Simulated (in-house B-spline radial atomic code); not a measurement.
**Bk¹²⁺: density, ELF and screening along the radius**

Aim: the shell structure of Bk¹²⁺ in the radial density, the electron localisation function and the screened nuclear charge, under several settings.

Program: in-house B-spline radial atomic code version 1. Level of theory: several methods, spin-polarised, as named in each step; spherical all-electron atom at the radial basis limit. These are calculated values, not measurements, unless marked.

## (1) The atom as given

| Property | Result |
| --- | --- |
| element | berkelium (Z = 97) |
| charge | +12 |
| electrons | 85 |
| configuration | [Xe] 4f14 5d10 5f3 6s2 6p2 |
| nucleus | point (non-relativistic runs) or finite (X2C runs) |

Outer shells as boxes (Hund's rule):

[Xe] 4f14 5d10 5f3 6s2 6p2
```
[Xe] core
4f [↑↓][↑↓][↑↓][↑↓][↑↓][↑↓][↑↓]
5d [↑↓][↑↓][↑↓][↑↓][↑↓]
5f [↑ ][↑ ][↑ ][  ][  ][  ][  ]
6s [↑↓]
6p [↑ ][↑ ][  ]
```

Where spins are not typed, each open shell is filled with up spins first.

## (2) BLYP, non-rel.

The run's settings:

```ini
Z = 97
electrons = 85.0
configuration = [Xe] 4f14 5d10 5f3 6s2 6p2
hamiltonian = nr
method = b88,lyp
spin_polarised = True
```

Run with:

```sh
$ python run_scf.py task.json out
```

task.json lists these runs, among others, and the program works through them in turn.

Results of the run (chosen fields of its result record, rounded):

```text
{
  "status": "converged",
  "scf [iteration, energy, orbital gradient]": [
    [1, -29015.3566382, 2.26],
    [2, -29048.32576, 1.1],
    [3, -29065.1612363, 0.239],
    [4, -29065.94143, 0.0622],
    [5, -29065.9814078, 0.0286],
    [6, -29065.9916364, 0.00704],
    [7, -29065.991935, 0.000122],
    [8, -29065.9919352, 8.22e-06],
    [9, -29065.9919352, 5.21e-07]
  ],
  "energy [hartree]": {"total": -29065.9919352, "kinetic": 29061.6758367, "nuclear": -68301.7047258, "coulomb": 10641.7580297, "xc": -467.721075755},
  "orbitals [hartree, bohr; first row names the columns]": [
    ["name", "occ", "eps", "<r>", "<r^2>", "<1/r>", "r_max", "density_at_nucleus", "spin_orbit_zeta"],
    ["1s up", 1.0, -4128.8893, 0.015583, 0.00032435, 96.44, 0.010349, 287280.0, "-"],
    ["1s down", 1.0, -4128.8841, 0.015583, 0.00032435, 96.44, 0.010349, 287290.0, "-"],
    ["2s up", 1.0, -730.27723, 0.06509, 0.0049607, 22.92, 0.055913, 32410.0, "-"],
    ["2s down", 1.0, -730.27265, 0.06509, 0.0049606, 22.921, 0.055913, 32410.0, "-"],
    ["2p up", 3.0, -708.09928, 0.05485, 0.0036367, 22.971, 0.043239, "-", 83.84],
    ["2p down", 3.0, -708.09385, 0.054849, 0.0036366, 22.971, 0.043239, "-", 83.84],
    ["3s up", 1.0, -193.0252, 0.16137, 0.02964, 9.0695, 0.15061, 7575.5, "-"],
    ["3s down", 1.0, -192.99442, 0.16137, 0.029639, 9.0698, 0.15061, 7576.0, "-"],
    ["3p up", 3.0, -182.04904, 0.15282, 0.026964, 9.038, 0.14094, "-", 19.149],
    ["3p down", 3.0, -182.01972, 0.15281, 0.026962, 9.0384, 0.14093, "-", 19.151],
    ["3d up", 5.0, -161.52796, 0.13211, 0.020293, 8.9951, 0.10959, "-", 3.2257],
    ["3d down", 5.0, -161.50546, 0.1321, 0.020291, 8.9956, 0.10958, "-", 3.2262],
    ["4s up", 1.0, -55.669137, 0.34091, 0.13059, 4.1542, 0.32607, 2079.3, "-"],
    ["4s down", 1.0, -55.653124, 0.34086, 0.13055, 4.1545, 0.32609, 2079.3, "-"],
    ["4p up", 3.0, -50.505043, 0.33934, 0.13029, 4.0818, 0.3222, "-", 5.0758],
    ["4p down", 3.0, -50.48788, 0.33928, 0.13024, 4.0821, 0.32222, "-", 5.0759],
    ["4d up", 5.0, -40.849179, 0.33339, 0.12745, 3.9404, 0.30881, "-", 0.7859],
    ["4d down", 5.0, -40.829601, 0.33332, 0.12737, 3.9408, 0.30884, "-", 0.7859],
    ["5s up", 1.0, -17.954533, 0.68475, 0.52244, 1.989, 0.65762, 569.12, "-"],
    ["5s down", 1.0, -17.85137, 0.6838, 0.52097, 1.9924, 0.65704, 571.36, "-"],
    ["5p up", 3.0, -15.853248, 0.70732, 0.55947, 1.9074, 0.6736, "-", 1.3178],
    ["5p down", 3.0, -15.746808, 0.70616, 0.55762, 1.9112, 0.67293, "-", 1.3237],
    ["4f up", 7.0, -27.405533, 0.31592, 0.11576, 3.7259, 0.25895, "-", 0.16994],
    ["4f down", 7.0, -27.378276, 0.31582, 0.11566, 3.7263, 0.25902, "-", 0.16995],
    ["5d up", 5.0, -12.108993, 0.76294, 0.65622, 1.7329, 0.71074, "-", 0.17796],
    ["5d down", 5.0, -11.995361, 0.76116, 0.65316, 1.7375, 0.70974, "-", 0.17908],
    ["5f up", 3.0, -7.5472555, 0.90691, 0.9416, 1.4116, 0.80162, "-", 0.026997],
    ["6s up", 1.0, -7.6336924, 1.321, 1.9287, 0.99795, 1.2877, 160.41, "-"],
    ["6s down", 1.0, -7.4910074, 1.3256, 1.9433, 0.99458, 1.2875, 159.31, "-"],
    ["6p up", 2.0, -6.8501306, 1.3941, 2.1514, 0.94249, 1.3552, "-", 0.36081]
  ],
  "sum_r [bohr^k]": {"-1": 704.1413, "1": 34.90954, "2": 26.33439},
  "density_at_nucleus [bohr^-3]": 660160.8,
  "spin_density_at_nucleus [bohr^-3]": -2.40885,
  "mass_velocity [hartree]": -7655.509,
  "darwin [hartree]": 5356.388,
  "radius_at_0.001 [bohr]": 2.604,
  "radius_enclosing_fraction [bohr]": {"0.5": 0.2946, "0.9": 0.9245, "0.99": 1.704},
  "slater [hartree]": {
    "F0(5f up,5f up)": 0.9914,
    "F2(5f up,5f up)": 0.51536,
    "F4(5f up,5f up)": 0.34617,
    "F6(5f up,5f up)": 0.25806,
    "F0(5f up,6p up)": 0.74213,
    "F2(5f up,6p up)": 0.31206,
    "G2(5f up,6p up)": 0.13666,
    "G4(5f up,6p up)": 0.11501,
    "F0(6p up,6p up)": 0.64304,
    "F2(6p up,6p up)": 0.35579
  }
}
```

Run time: 0.22 s. Hardware: 1 thread, shared host.

radius_at_0.001 is where the density falls to 0.001 electrons per bohr³.

The record's radial tables, every 2nd point:

| r (bohr) | 4πr²n (1/bohr) | ELF | screened charge r·V (e) | reduced gradient s | 4πr²(n↑−n↓) |
| --- | --- | --- | --- | --- | --- |
| 0.00270 | 35.83 | 0.9983 | 95.12 | 0.4274 | 0.00000 |
| 0.00414 | 63.81 | 0.9964 | 94.15 | 0.4665 | 0.0003775 |
| 0.00636 | 98.52 | 0.9886 | 92.72 | 0.5292 | 0.002358 |
| 0.00976 | 123.5 | 0.9398 | 90.67 | 0.6201 | 0.01020 |
| 0.0150 | 122.5 | 0.6375 | 87.79 | 0.6770 | 0.03380 |
| 0.0230 | 120.4 | 0.3351 | 83.81 | 0.4443 | 0.07742 |
| 0.0353 | 161.1 | 0.6086 | 78.36 | 0.2677 | 0.09096 |
| 0.0542 | 179.1 | 0.6438 | 71.27 | 0.4053 | 0.01539 |
| 0.0832 | 158.1 | 0.3941 | 62.56 | 0.2887 | 0.1712 |
| 0.128 | 177.2 | 0.6694 | 52.27 | 0.3094 | 0.6933 |
| 0.196 | 121.5 | 0.3360 | 41.49 | 0.3120 | 1.310 |
| 0.301 | 133.0 | 0.7165 | 30.74 | 0.2867 | 0.7562 |
| 0.462 | 53.80 | 0.2812 | 22.49 | 0.5374 | 0.8362 |
| 0.709 | 42.21 | 0.7081 | 16.34 | 0.3612 | 4.150 |
| 1.09 | 14.44 | 0.3415 | 13.11 | 0.7667 | 4.106 |
| 1.67 | 3.366 | 0.5588 | 12.12 | 1.456 | 1.863 |
| 2.57 | 0.1001 | 0.07526 | 12.00 | 8.246 | 0.06438 |
| 3.94 | 0.00007 | 0.00001 | 12.00 | 140.3 | 0.00005 |

## (3) LDA (VWN5), X2C

The run's settings:

```ini
Z = 97
electrons = 85.0
configuration = [Xe] 4f14 5d10 5f3 6s2 6p2
hamiltonian = x2c
method = lda,vwn
spin_polarised = True
nucleus = fermi
rms_radius = 5.815319278795736
mass_number = 247
atomic_mass = 247.070305889
speed_of_light = 137.035999084
```

Result record:

```text
{
  "status": "converged",
  "iterations": 9,
  "energy [hartree]": {"total": -32031.7804089, "kinetic": 40445.7514963, "nuclear": -83210.1313202, "coulomb": 11243.9430232, "xc": -511.343608126},
  "orbitals [hartree, bohr; first row names the columns]": [
    ["name", "occ", "eps", "<r>"],
    ["1s up", 1.0, -4833.2838, 0.011635],
    ["1s down", 1.0, -4833.2773, 0.011635],
    ["2s up", 1.0, -928.38501, 0.051794],
    ["2s down", 1.0, -928.38013, 0.051794],
    ["2p up", 3.0, -765.78314, 0.049068],
    ["2p down", 3.0, -765.77685, 0.049068],
    ["3s up", 1.0, -244.22114, 0.13584],
    ["3s down", 1.0, -244.19688, 0.13584],
    ["3p up", 3.0, -199.42357, 0.14061],
    ["3p down", 3.0, -199.3983, 0.1406],
    ["3d up", 5.0, -160.36941, 0.12939],
    ["3d down", 5.0, -160.3482, 0.12938],
    ["4s up", 1.0, -69.775382, 0.29381],
    ["4s down", 1.0, -69.754953, 0.29381],
    ["4p up", 3.0, -55.052702, 0.31709],
    ["4p down", 3.0, -55.03273, 0.31706],
    ["4d up", 5.0, -40.376499, 0.32974],
    ["4d down", 5.0, -40.354698, 0.32967],
    ["5s up", 1.0, -21.693318, 0.59834],
    ["5s down", 1.0, -21.615808, 0.59749],
    ["5p up", 3.0, -16.913909, 0.66877],
    ["5p down", 3.0, -16.821609, 0.66744],
    ["4f up", 7.0, -25.72797, 0.32113],
    ["4f down", 7.0, -25.700241, 0.321],
    ["5d up", 5.0, -11.890636, 0.76474],
    ["5d down", 5.0, -11.781048, 0.76228],
    ["5f up", 3.0, -7.1894155, 0.94254],
    ["6s up", 1.0, -8.6744078, 1.1786],
    ["6s down", 1.0, -8.5205418, 1.1788],
    ["6p up", 2.0, -7.1469179, 1.3345]
  ],
  "sum_r [bohr^k]": {"-1": 909.6721, "1": 33.80606, "2": 24.67571}
}
```

Run time: 0.28 s. Hardware: 1 thread, shared host.

Fields along the radius, from the same record (one point in 4):

| r (bohr) | 4πr²n (1/bohr) | ELF | screened charge r·V (e) | reduced gradient s | 4πr²(n↑−n↓) |
| --- | --- | --- | --- | --- | --- |
| 0.00267 | 113.6 | 0.9982 | 94.73 | 0.7565 | 0.0001846 |
| 0.00626 | 155.0 | 0.9675 | 92.14 | 0.7540 | 0.008597 |
| 0.0147 | 124.3 | 0.3566 | 87.11 | 0.6540 | 0.06254 |
| 0.0345 | 191.0 | 0.7374 | 77.60 | 0.3409 | 0.08311 |
| 0.0811 | 161.2 | 0.4213 | 62.14 | 0.2184 | 0.1965 |
| 0.190 | 117.7 | 0.3119 | 41.60 | 0.2806 | 1.247 |
| 0.447 | 58.46 | 0.3227 | 22.59 | 0.5033 | 0.6479 |
| 1.05 | 16.58 | 0.4286 | 13.11 | 0.7042 | 4.657 |
| 2.46 | 0.09444 | 0.03158 | 12.00 | 8.543 | 0.07696 |

## (4) PBE, X2C

Changes to the settings of step 3:

```diff
@@ -4,3 +4,3 @@
 hamiltonian = x2c
-method = lda,vwn
+method = pbe,pbe
 spin_polarised = True
```

Result record:

```text
{
  "status": "converged",
  "iterations": 9,
  "energy [hartree]": {"total": -32050.2469677, "kinetic": 40494.1794514, "nuclear": -83260.0154478, "coulomb": 11245.5918222, "xc": -530.002793398},
  "orbitals [hartree, bohr; first row names the columns]": [
    ["name", "occ", "eps", "<r>"],
    ["1s up", 1.0, -4837.6448, 0.011623],
    ["1s down", 1.0, -4837.6387, 0.011623],
    ["2s up", 1.0, -929.15628, 0.051754],
    ["2s down", 1.0, -929.15275, 0.051754],
    ["2p up", 3.0, -765.92896, 0.049057],
    ["2p down", 3.0, -765.92357, 0.049057],
    ["3s up", 1.0, -244.42571, 0.13573],
    ["3s down", 1.0, -244.4013, 0.13573],
    ["3p up", 3.0, -199.45528, 0.14055],
    ["3p down", 3.0, -199.42952, 0.14055],
    ["3d up", 5.0, -160.35406, 0.12937],
    ["3d down", 5.0, -160.33306, 0.12936],
    ["4s up", 1.0, -69.859336, 0.29357],
    ["4s down", 1.0, -69.841005, 0.29359],
    ["4p up", 3.0, -55.083381, 0.31686],
    ["4p down", 3.0, -55.066782, 0.31684],
    ["4d up", 5.0, -40.375474, 0.32956],
    ["4d down", 5.0, -40.357077, 0.3295],
    ["5s up", 1.0, -21.688099, 0.59878],
    ["5s down", 1.0, -21.609435, 0.59781],
    ["5p up", 3.0, -16.9137, 0.66915],
    ["5p down", 3.0, -16.817851, 0.66754],
    ["4f up", 7.0, -25.706874, 0.32107],
    ["4f down", 7.0, -25.680833, 0.32096],
    ["5d up", 5.0, -11.89027, 0.76489],
    ["5d down", 5.0, -11.773094, 0.76177],
    ["5f up", 3.0, -7.1838324, 0.94216],
    ["6s up", 1.0, -8.661559, 1.1784],
    ["6s down", 1.0, -8.4858895, 1.1794],
    ["6p up", 2.0, -7.132769, 1.335]
  ],
  "sum_r [bohr^k]": {"-1": 910.3284, "1": 33.80148, "2": 24.66998}
}
```

Run time: 0.29 s. Hardware: 1 thread, shared host.

The record's radial tables, every 4th point:

| r (bohr) | 4πr²n (1/bohr) | ELF | screened charge r·V (e) | reduced gradient s | 4πr²(n↑−n↓) |
| --- | --- | --- | --- | --- | --- |
| 0.00267 | 113.8 | 0.9982 | 94.73 | 0.7568 | 0.0001919 |
| 0.00626 | 155.1 | 0.9675 | 92.14 | 0.7545 | 0.008532 |
| 0.0147 | 124.2 | 0.3559 | 87.10 | 0.6540 | 0.06199 |
| 0.0345 | 191.1 | 0.7378 | 77.60 | 0.3410 | 0.08197 |
| 0.0811 | 161.1 | 0.4214 | 62.14 | 0.2179 | 0.1931 |
| 0.190 | 117.5 | 0.3113 | 41.60 | 0.2804 | 1.246 |
| 0.447 | 58.32 | 0.3216 | 22.59 | 0.5047 | 0.6345 |
| 1.05 | 16.56 | 0.4276 | 13.11 | 0.7054 | 4.678 |
| 2.46 | 0.09674 | 0.03265 | 12.00 | 8.395 | 0.07890 |

## (5) Hartree-Fock, X2C

Changes to the settings of step 4:

```diff
@@ -4,3 +4,3 @@
 hamiltonian = x2c
-method = pbe,pbe
+method = hf
 spin_polarised = True
```

Result record:

```text
{
  "status": "converged",
  "iterations": 10,
  "energy [hartree]": {"total": -32041.1735505, "kinetic": 40466.8661134, "nuclear": -83232.2151368, "coulomb": 11243.8560714, "exact_exchange": -519.680598527},
  "orbitals [hartree, bohr; first row names the columns]": [
    ["name", "occ", "eps", "<r>"],
    ["1s up", 1.0, -4873.1489, 0.011618],
    ["1s down", 1.0, -4873.137, 0.011618],
    ["2s up", 1.0, -942.98578, 0.05172],
    ["2s down", 1.0, -942.97897, 0.05172],
    ["2p up", 3.0, -777.31512, 0.049063],
    ["2p down", 3.0, -777.30207, 0.049063],
    ["3s up", 1.0, -251.32017, 0.13556],
    ["3s down", 1.0, -251.27121, 0.13555],
    ["3p up", 3.0, -205.207, 0.14045],
    ["3p down", 3.0, -205.14744, 0.14044],
    ["3d up", 5.0, -164.95488, 0.12946],
    ["3d down", 5.0, -164.8988, 0.12944],
    ["4s up", 1.0, -73.490524, 0.29326],
    ["4s down", 1.0, -73.447938, 0.29332],
    ["4p up", 3.0, -58.156963, 0.31588],
    ["4p down", 3.0, -58.114615, 0.31591],
    ["4d up", 5.0, -42.720265, 0.3284],
    ["4d down", 5.0, -42.684186, 0.32828],
    ["5s up", 1.0, -23.173614, 0.60205],
    ["5s down", 1.0, -22.994366, 0.60103],
    ["5p up", 3.0, -18.138402, 0.67166],
    ["5p down", 3.0, -17.916199, 0.66953],
    ["4f up", 7.0, -27.23566, 0.32048],
    ["4f down", 7.0, -27.16737, 0.32054],
    ["5d up", 5.0, -12.626698, 0.76633],
    ["5d down", 5.0, -12.338923, 0.76141],
    ["5f up", 3.0, -7.5602544, 0.93997],
    ["6s up", 1.0, -9.0653348, 1.1884],
    ["6s down", 1.0, -8.6587459, 1.1881],
    ["6p up", 2.0, -7.4057173, 1.3397]
  ],
  "sum_r [bohr^k]": {"-1": 909.9357, "1": 33.82301, "2": 24.73426}
}
```

Run time: 0.55 s. Hardware: 1 thread, shared host.

The record's radial tables, every 4th point:

| r (bohr) | 4πr²n (1/bohr) | ELF | screened charge r·V (e) | reduced gradient s | 4πr²(n↑−n↓) |
| --- | --- | --- | --- | --- | --- |
| 0.00267 | 113.7 | 0.9982 | 94.73 | 0.7558 | 0.00005 |
| 0.00627 | 155.2 | 0.9675 | 92.13 | 0.7543 | 0.008381 |
| 0.0147 | 124.1 | 0.3553 | 87.10 | 0.6547 | 0.06162 |
| 0.0346 | 191.4 | 0.7391 | 77.56 | 0.3418 | 0.07892 |
| 0.0812 | 161.2 | 0.4219 | 62.11 | 0.2166 | 0.1832 |
| 0.191 | 117.2 | 0.3103 | 41.46 | 0.2734 | 1.262 |
| 0.448 | 57.76 | 0.3151 | 22.56 | 0.5072 | 0.6091 |
| 1.05 | 16.50 | 0.4236 | 13.12 | 0.7096 | 4.671 |
| 2.47 | 0.09537 | 0.03496 | 12.00 | 8.476 | 0.07663 |

## (6) OLYP, X2C

Changes to the settings of step 5:

```diff
@@ -4,3 +4,3 @@
 hamiltonian = x2c
-method = hf
+method = optx,lyp
 spin_polarised = True
```

Result record:

```text
{
  "status": "converged",
  "iterations": 9,
  "energy [hartree]": {"total": -32060.0940534, "kinetic": 40503.8142813, "nuclear": -83278.0317133, "coulomb": 11254.2156069, "xc": -540.092228236},
  "orbitals [hartree, bohr; first row names the columns]": [
    ["name", "occ", "eps", "<r>"],
    ["1s up", 1.0, -4836.9322, 0.011625],
    ["1s down", 1.0, -4836.9256, 0.011625],
    ["2s up", 1.0, -929.48203, 0.051756],
    ["2s down", 1.0, -929.4777, 0.051756],
    ["2p up", 3.0, -766.31461, 0.049057],
    ["2p down", 3.0, -766.30807, 0.049057],
    ["3s up", 1.0, -244.61473, 0.13573],
    ["3s down", 1.0, -244.58883, 0.13573],
    ["3p up", 3.0, -199.65616, 0.14054],
    ["3p down", 3.0, -199.62878, 0.14054],
    ["3d up", 5.0, -160.59671, 0.12932],
    ["3d down", 5.0, -160.57422, 0.12932],
    ["4s up", 1.0, -69.946211, 0.2935],
    ["4s down", 1.0, -69.926248, 0.29351],
    ["4p up", 3.0, -55.168853, 0.31678],
    ["4p down", 3.0, -55.150034, 0.31675],
    ["4d up", 5.0, -40.473576, 0.32935],
    ["4d down", 5.0, -40.452603, 0.32928],
    ["5s up", 1.0, -21.739535, 0.59826],
    ["5s down", 1.0, -21.660114, 0.5974],
    ["5p up", 3.0, -16.956605, 0.66859],
    ["5p down", 3.0, -16.862197, 0.66694],
    ["4f up", 7.0, -25.807664, 0.32069],
    ["4f down", 7.0, -25.779125, 0.32058],
    ["5d up", 5.0, -11.930568, 0.76396],
    ["5d down", 5.0, -11.813249, 0.76004],
    ["5f up", 3.0, -7.2165999, 0.93924],
    ["6s up", 1.0, -8.6872911, 1.1752],
    ["6s down", 1.0, -8.4801116, 1.1779],
    ["6p up", 2.0, -7.148187, 1.3301]
  ],
  "sum_r [bohr^k]": {"-1": 910.5096, "1": 33.75196, "2": 24.57615}
}
```

Run time: 0.19 s. Hardware: 1 thread, shared host.

The record's radial tables, every 4th point:

| r (bohr) | 4πr²n (1/bohr) | ELF | screened charge r·V (e) | reduced gradient s | 4πr²(n↑−n↓) |
| --- | --- | --- | --- | --- | --- |
| 0.00267 | 113.8 | 0.9982 | 94.73 | 0.7567 | 0.0001109 |
| 0.00626 | 155.1 | 0.9675 | 92.14 | 0.7545 | 0.008579 |
| 0.0147 | 124.2 | 0.3559 | 87.10 | 0.6540 | 0.06296 |
| 0.0345 | 191.2 | 0.7377 | 77.59 | 0.3409 | 0.08266 |
| 0.0809 | 161.0 | 0.4194 | 62.18 | 0.2191 | 0.1906 |
| 0.190 | 117.7 | 0.3119 | 41.57 | 0.2796 | 1.252 |
| 0.446 | 58.58 | 0.3224 | 22.60 | 0.5057 | 0.6372 |
| 1.05 | 16.54 | 0.4275 | 13.10 | 0.7069 | 4.707 |
| 2.46 | 0.09607 | 0.03255 | 12.00 | 8.322 | 0.07682 |

## (7) The runs side by side

| run | total energy (hartree) | highest level (eV) | radius holding 50 / 90 / 99 % (bohr) | radius at n = 0.001 (bohr) | ELF minima on the full grid (bohr) |
| --- | --- | --- | --- | --- | --- |
| BLYP, non-rel. | -29065.9919 | -186.40 | 0.295 / 0.924 / 1.70 | 2.60 | 0.023, 0.083, 0.20, 0.46, 1.1 |
| LDA (VWN5), X2C | -32031.7804 | -194.48 | 0.287 / 0.909 / 1.62 | 2.50 | 0.018, 0.066, 0.19, 0.45, 1.1 |
| PBE, X2C | -32050.2470 | -194.09 | 0.287 / 0.909 / 1.62 | 2.50 | 0.018, 0.066, 0.19, 0.45, 1.1 |
| Hartree-Fock, X2C | -32041.1736 | -201.52 | 0.287 / 0.909 / 1.62 | 2.51 | 0.018, 0.066, 0.19, 0.45, 1.1 |
| OLYP, X2C | -32060.0941 | -194.51 | 0.286 / 0.907 / 1.61 | 2.50 | 0.018, 0.065, 0.19, 0.45, 1.1 |

**Reading.** In the first run ELF has 5 minima on the grid, which mark the borders between shells. On the record's full grid the screened charge (r times the electrostatic potential) falls from 96.9 near the nucleus to 12.00 at 4.9 bohr; far out it tends to the net charge, 12. The radius that holds 99 % of the electrons runs from 1.61 bohr (OLYP, X2C) to 1.70 bohr (BLYP, non-rel.). The grid is coarse (about 24 % a step), so the places of minima are rough. For X2C runs ELF uses the non-relativistic kinetic energy density, and the fields carry no picture-change correction.
